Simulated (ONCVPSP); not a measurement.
# Fluorine: generating and testing an ONCV potential

Aim: build the potential from the settings below, then test how well it stands in for the atom: other configurations, scattering, ghost states and the plane-wave cutoff that it needs.

The numbers are computed with ONCVPSP 4.0.1 (PBE, scalar-relativistic, spin-unpolarised reference atom).

## Step 1: The design

The settings as typed:

```
element                 : fluorine (F, Z = 9)
type                    : optimised norm-conserving Vanderbilt (ONCV)
frozen core             : none
valence charge          : 9
reference configuration : 1s2 2s2 2p5
partial waves           : 1s+2s: rc 0.40 bohr, ncon 4, nbas 7, qcut 27.9 1/bohr, 3 projectors, debl 3.8 Ha; 2p: rc 1.65 bohr, ncon 4, nbas 8, qcut 8.4 1/bohr, 2 projectors, debl 1.1 Ha; d scattering state at 0.14 Ha: rc 1.50 bohr, ncon 3, nbas 6, qcut 6.5 1/bohr, 1 projector
local potential         : polynomial inside 0.30 bohr (lpopt 5, dvloc0 0 Ha)
core correction         : not asked for
```

The outer shells as boxes (Hund's rule for the drawing; the calculation is spin-unpolarised):

```
1s [↑↓]
2s [↑↓]
2p [↑↓][↑↓][↑ ]
```

An earlier all-electron run gives the scale for the radii.

All-electron outer shells of the reference configuration (PBE, scalar-relativistic, ld1.x):

| shell | level (eV) | outermost node (bohr) | outermost maximum (bohr) |
| --- | --- | --- | --- |
| 1s | -663.37 | – | 0.11 |
| 2s | -29.90 | 0.24 | 0.76 |
| 2p | -11.11 | – | 0.71 |

## Step 2: Generating the potential

File F.dat:

```
# ATOM AND REFERENCE CONFIGURATION
# atsym  z   nc   nv     iexc    psfile
  F 9.00    0    3        4      upf
#
#   n    l    f
    1    0    2.00
    2    0    2.00
    2    1    5.00
#
# PSEUDOPOTENTIAL AND OPTIMIZATION
# lmax
    2
#
#   l,   rc,      ep,       ncon, nbas, qcut
    0    0.40    0.00    4    7   27.90
    1    1.65    0.00    4    8    8.40
    2    1.50    0.14    3    6    6.50
#
# LOCAL POTENTIAL
# lloc, lpopt,  rc(5),   dvloc0
    4    5    0.30    0.00
#
# VANDERBILT-KLEINMAN-BYLANDER PROJECTORs
# l, nproj, debl
    0    3    3.80
    1    2    1.10
    2    1    3.40
#
# MODEL CORE CHARGE
# icmod, fcfact, rcfact
    0    0.00    0.00
#
# LOG DERIVATIVE ANALYSIS
# epsh1, epsh2, depsh
  -12.00    5.00    0.04
#
# OUTPUT GRID
# rlmax, drl
    6.00    0.01
#
# TEST CONFIGURATIONS
# ncnf
    4
# nvcnf
#   n    l    f
    3
    1    0    2.00
    2    0    2.00
    2    1    4.00
#
    3
    1    0    2.00
    2    0    2.00
    2    1    3.00
#
    3
    1    0    2.00
    2    0    2.00
    2    1    2.00
#
    3
    1    0    2.00
    2    0    1.00
    2    1    6.00
#
```

The run is started by

```console
oncvpsp.x < F.dat > F.out
```

What the program wrote to F.out (without the consistency checks and plot data):

```text
ONCVPSP  (Optimized Norm-Conservinng Vanderbilt PSeudopotential)
scalar-relativistic version 4.0.1

#   n    l    f        energy (Ha)
    1    0    2.00    -2.4378532E+01
    2    0    2.00    -1.0987895E+00
    2    1    5.00    -4.0834358E-01

Reference configufation results
  iterations    20
  all-electron total energy (Ha)   -9.97443626D+01

Begin loop to  construct optimized pseudo wave functions
and semi-local pseudopoentials for all angular momenta

   Wellstate for l =  0  n =  3
     eigenvalue =   2.7012
     asymptotic potential =   3.2012
     half-point radius =  1.4832

Calculating optimized projector #   1

 for l=   0

    Fraction of norm inside rc  0.963349
    Optimizing pswf for qcut=  27.85 a_B^-1,  ecut= 387.88 Ha
    Residual kinetic energy error=  3.12D-04 Ha

    Energy error per electron        Cutoff
         Ha          eV             Ha
         0.01000     0.27211      309.19
         0.00100     0.02721      359.83
         0.00010     0.00272      680.64
         0.00001     0.00027     1057.23

Calculating optimized projector #   2

 for l=   0

    Fraction of norm inside rc  0.044176
    Optimizing pswf for qcut=  27.85 a_B^-1,  ecut= 387.88 Ha
    Residual kinetic energy error=  1.99D-04 Ha

    Energy error per electron        Cutoff
         Ha          eV             Ha
         0.01000     0.27211      269.63
         0.00100     0.02721      342.46
         0.00010     0.00272      424.75
         0.00001     0.00027      970.12

Calculating optimized projector #   3

 for l=   0

    Fraction of norm inside rc  0.016768
    Optimizing pswf for qcut=  27.85 a_B^-1,  ecut= 387.88 Ha
    Residual kinetic energy error=  8.51D-05 Ha

    Energy error per electron        Cutoff
         Ha          eV             Ha
         0.01000     0.27211      236.86
         0.00100     0.02721      318.17
         0.00010     0.00272      382.20
         0.00001     0.00027      592.04

   Wellstate for l =  1  n =  3
     eigenvalue =   0.6917
     asymptotic potential =   1.1917
     half-point radius =  3.2277

Calculating optimized projector #   1

 for l=   1

    Fraction of norm inside rc  0.835008
    Optimizing pswf for qcut=   8.39 a_B^-1,  ecut=  35.20 Ha
    Residual kinetic energy error=  2.71D-06 Ha

    Energy error per electron        Cutoff
         Ha          eV             Ha
         0.01000     0.27211       20.83
         0.00100     0.02721       25.93
         0.00010     0.00272       29.88
         0.00001     0.00027       33.36

Calculating optimized projector #   2

 for l=   1

    Fraction of norm inside rc  0.144165
    Optimizing pswf for qcut=   8.39 a_B^-1,  ecut=  35.20 Ha
    Residual kinetic energy error=  7.27D-06 Ha

    Energy error per electron        Cutoff
         Ha          eV             Ha
         0.01000     0.27211       20.14
         0.00100     0.02721       26.16
         0.00010     0.00272       30.75
         0.00001     0.00027       34.81

   Wellstate for l =  2  n =  3
     eigenvalue =   0.1400
     asymptotic potential =   0.6400
     half-point radius = 15.3713

Calculating optimized projector #   1

 for l=   2

    Fraction of norm inside rc  0.000489
    Optimizing pswf for qcut=   6.51 a_B^-1,  ecut=  21.17 Ha
    Residual kinetic energy error=  5.97D-08 Ha

    Energy error per electron        Cutoff
         Ha          eV             Ha
         0.01000     0.27211        0.30
         0.00100     0.02721        0.76
         0.00010     0.00272        3.20
         0.00001     0.00027        8.91

Construct Vanderbilt / Kleinmman-Bylander projectors

B matrix Hermiticity error, ll=   0
   1   2    6.0779E-03
   1   3   -4.2510E-03
   2   3    1.9242E-04

  Orthonormal projector coefficients -4.4059E+02 -4.8815E+01 -1.4965E+01

B matrix Hermiticity error, ll=   1
   1   2    6.0067E-05

  Orthonormal projector coefficients -1.4060E+01 -2.0347E+00

Pseudoatom total energy  -96.894521

Diagnostic tests using Vanderbilt-Kleinman-Bylander pseudopotentials
  1 or more projectors used as specified by nproj input data

   l    rcore       rmatch      e in        delta e   norm test  slope test

   0   0.4015457   0.4137375 -24.3785320  -0.0004685   1.0006278   1.0004843
   0   0.4015457   0.4137375  -1.0987895  -0.0000119   1.0000214   1.0001681
   0   0.4015457   0.4137375   2.7012105  -0.0025150   1.0008807   1.0008807

   1   1.6575111   1.7078368  -0.4083436  -0.0000015   1.0000495   1.0000553
   1   1.6575111   1.7078368   0.6916564   0.0000035   1.0001236   1.0001236

   2   1.5062212   1.5519534   0.1400000  -0.0000472   1.0000277   1.0000277

 Testing for bound ghosts
   n   l    E NL Schr. Eq   E Basis Diag.   E Cutoff

   1   0      -24.379000      -24.378900   1634.07
   2   0       -1.098801        0.654162   1634.07

   2   1       -0.408345       -0.407429    110.17

 Testing for highly-localized positive-energy ghosts
       l    <radius>/rc     E Basis Diag.   E Cutoff

       0        0.986068      655.206031   1634.07  WARNING - GHOST(+)

       1        0.883922        3.293117    110.17  WARNING - GHOST(+)

       2        0.357760        0.849895     52.21  WARNING - GHOST(+)

Test configuration 0

   n   l     f        eae           eps        diff
   1   0  2.0000  -24.37853201  -24.37900047   -4.68D-04
   2   0  2.0000   -1.09878951   -1.09880137   -1.19D-05
   2   1  5.0000   -0.40834358   -0.40834509   -1.51D-06

    Total energies and differences
      AE_ref= -9.97443626D+01  AE_tst= -9.97443626D+01  dif=  0.00D+00
      PS_ref= -9.68945206D+01  PS_tst= -9.68945206D+01  dif=  2.27D-13
      PSP excitation error= -2.27D-13

Test configuration 1

   n   l     f        eae           eps        diff
   1   0  2.0000  -25.14104769  -25.10834704    3.27D-02
   2   0  2.0000   -1.74146106   -1.74026069    1.20D-03
   2   1  4.0000   -1.04032161   -1.03264685    7.67D-03

    Total energies and differences
      AE_ref= -9.97443626D+01  AE_tst= -9.90317940D+01  dif=  7.13D-01
      PS_ref= -9.68945206D+01  PS_tst= -9.61847522D+01  dif=  7.10D-01
      PSP excitation error=  2.80D-03

Test configuration 2

   n   l     f        eae           eps        diff
   1   0  2.0000  -26.10145694  -25.99679510    1.05D-01
   2   0  2.0000   -2.49865894   -2.48762118    1.10D-02
   2   1  3.0000   -1.80083139   -1.76916004    3.17D-02

    Total energies and differences
      AE_ref= -9.97443626D+01  AE_tst= -9.76211871D+01  dif=  2.12D+00
      PS_ref= -9.68945206D+01  PS_tst= -9.47920374D+01  dif=  2.10D+00
      PSP excitation error=  2.07D-02

Test configuration 3

   n   l     f        eae           eps        diff
   1   0  2.0000  -27.24451375  -27.02179051    2.23D-01
   2   0  2.0000   -3.35182559   -3.31704342    3.48D-02
   2   1  2.0000   -2.67390524   -2.59449975    7.94D-02

    Total energies and differences
      AE_ref= -9.97443626D+01  AE_tst= -9.53928083D+01  dif=  4.35D+00
      PS_ref= -9.68945206D+01  PS_tst= -9.26169205D+01  dif=  4.28D+00
      PSP excitation error=  7.40D-02

Test configuration 4

   n   l     f        eae           eps        diff
   1   0  2.0000  -24.40167746  -24.47364058   -7.20D-02
   2   0  1.0000   -1.11640207   -1.12112633   -4.72D-03
   2   1  6.0000   -0.42409330   -0.42740834   -3.32D-03

    Total energies and differences
      AE_ref= -9.97443626D+01  AE_tst= -9.90529817D+01  dif=  6.91D-01
      PS_ref= -9.68945206D+01  PS_tst= -9.62024158D+01  dif=  6.92D-01
      PSP excitation error= -7.24D-04
```

Wall time 3.3 s (1 thread of AMD EPYC 9R45, shared host).

Partial waves on a coarse radial grid (AE all-electron, PS pseudo):

```csv
r (bohr),2p AE,2p PS,1s AE,1s PS
0.082,0.1006,0.0311,2.0419,1.7740
0.165,0.2910,0.1211,1.9924,2.1852
0.248,0.4807,0.2569,1.4749,1.5977
0.330,0.6360,0.4174,0.9864,0.9948
0.413,0.7539,0.5850,0.6217,0.6214
0.495,0.8337,0.7360,0.3816,0.3813
0.578,0.8818,0.8584,0.2281,0.2279
0.660,0.9031,0.9402,0.1353,0.1351
0.742,0.9046,0.9813,0.0793,0.0792
0.825,0.8910,0.9850,0.0459,0.0458
0.908,0.8668,0.9589,0.0263,0.0263
0.990,0.8358,0.9134,0.0152,0.0152
1.072,0.8003,0.8578,0.0087,0.0087
1.155,0.7616,0.7988,0.0050,0.0049
1.238,0.7216,0.7423,0.0028,0.0028
1.320,0.6819,0.6914,0.0016,0.0016
1.402,0.6426,0.6459,0.0009,0.0009
1.485,0.6037,0.6045,0.0005,0.0005
1.568,0.5662,0.5663,0.0003,0.0003
1.650,0.5307,0.5307,0.0002,0.0002
1.733,0.4964,0.4964,0.0001,0.0001
1.815,0.4642,0.4642,0.0001,0.0001
1.898,0.4334,0.4334,0.0000,0.0000
1.980,0.4047,0.4047,0.0000,0.0000
2.062,0.3778,0.3778,0.0000,0.0000
2.145,0.3521,0.3521,0.0000,0.0000
```

## Step 3: The configuration tests of the same run

Energies count from the reference configuration 1s2 2s2 2p5; the error is all-electron less pseudo.

```tsv
valence configuration	charge	ΔE all-electron (eV)	error AE − PS (meV)
1s2 2s2 2p4	+1	19.390	+76
1s2 2s2 2p3	+2	57.775	+563
1s2 2s2 2p2	+3	118.413	+2014
1s2 2s1 2p6	0	18.813	-20
```

## Step 4: Does it scatter like the atom?

Taken from the files of the generation run. The phase is arctan(r·R′/R) of the radial function R, unwrapped, with energies in Ha. A pole is an energy at which the radial function vanishes at the test radius. The pseudo phase is shifted by a multiple of π to meet the all-electron one at the reference energy. Levels narrower than the energy grid can be missing from the poles. The last column is the largest difference on the grid between −0.5 and +0.5 Ha.

```tsv
channel	radius (bohr)	reference (Ha)	poles AE	poles PS	energies with phases within 0.05 rad (Ha)	largest difference near zero (rad)
s	0.41	-1.10	none	none	the whole range	0.000
p	1.68	-0.41	0.00	0.00, 3.02	below 1.6	0.000
d	1.52	0.14	4.69	0.71	below 0.7	0.000
```

Phases (rad) along the scan:

```csv
E (Ha),s AE,s PS,p AE,p PS
-11.96,1.187,1.187,1.431,1.431
-11.08,1.161,1.161,1.425,1.425
-10.20,1.134,1.134,1.418,1.418
-9.32,1.107,1.107,1.410,1.409
-8.44,1.079,1.079,1.400,1.400
-7.56,1.050,1.050,1.388,1.388
-6.68,1.019,1.019,1.374,1.374
-5.80,0.987,0.987,1.356,1.356
-4.92,0.953,0.953,1.333,1.332
-4.04,0.916,0.916,1.300,1.299
-3.16,0.877,0.877,1.249,1.248
-2.28,0.835,0.835,1.155,1.153
-1.40,0.790,0.790,0.884,0.882
-0.52,0.741,0.741,-0.954,-0.954
0.36,0.688,0.688,-1.752,-1.752
1.24,0.630,0.630,-2.250,-2.255
2.12,0.567,0.567,-3.681,-3.837
3.00,0.499,0.499,-4.361,-4.689
3.88,0.426,0.426,-4.556,-7.340
4.76,0.347,0.347,-4.654,-7.650
```

## Step 5: Plane-wave cutoff and ghosts

From the same output: the cutoffs (Ha) at which the residual kinetic energy of the hardest occupied pseudo-wave falls to 1 and 0.1 mHa per electron are 360 Ha and 681 Ha.

The program's own ghost test: no bound ghost flagged; GHOST(+) flagged for s at 17829.1 eV, p at 89.6 eV, d at 23.1 eV.

Cutoff (Ha) at which the first wave of each channel reaches a given error (Ha per electron):

```csv
error,s,p,d
1.0e-02,309.2,20.8,0.3
3.2e-03,335.5,23.5,0.4
1.0e-03,359.8,25.9,0.8
3.2e-04,387.3,28.2,1.4
1.0e-04,680.6,29.9,3.2
3.2e-05,797.7,31.6,5.8
1.0e-05,1057.2,33.4,8.9
```

## Step 6: Summary of results

| quantity | value |
| --- | --- |
| cutoffs for 1 and 0.1 mHa per electron, occupied waves | 360 Ha and 681 Ha |
| bound ghosts | none found |
| GHOST(+) flags | s at 17829 eV, p at 90 eV, d at 23 eV |
| largest miss of a reference level | 13 meV (1s) |
| largest test error (AE − PS) | +2014 meV, for 1s2 2s2 2p2 |
| largest phase difference near zero energy, channels read | 0.000 rad |

The worst test, 1s2 2s2 2p2, is off by 2014 meV on 118.4 eV; by total energies transferability rates as poor. By its cutoff, 360 Ha for the looser tolerance, it is very hard. The program's ghost test flags no bound state. Near zero energy the phases of the channels with partial waves agree within 0.001 rad. The program also flags highly localised states, GHOST(+) (s, p, d). All of this concerns the isolated atom, not yet a solid.
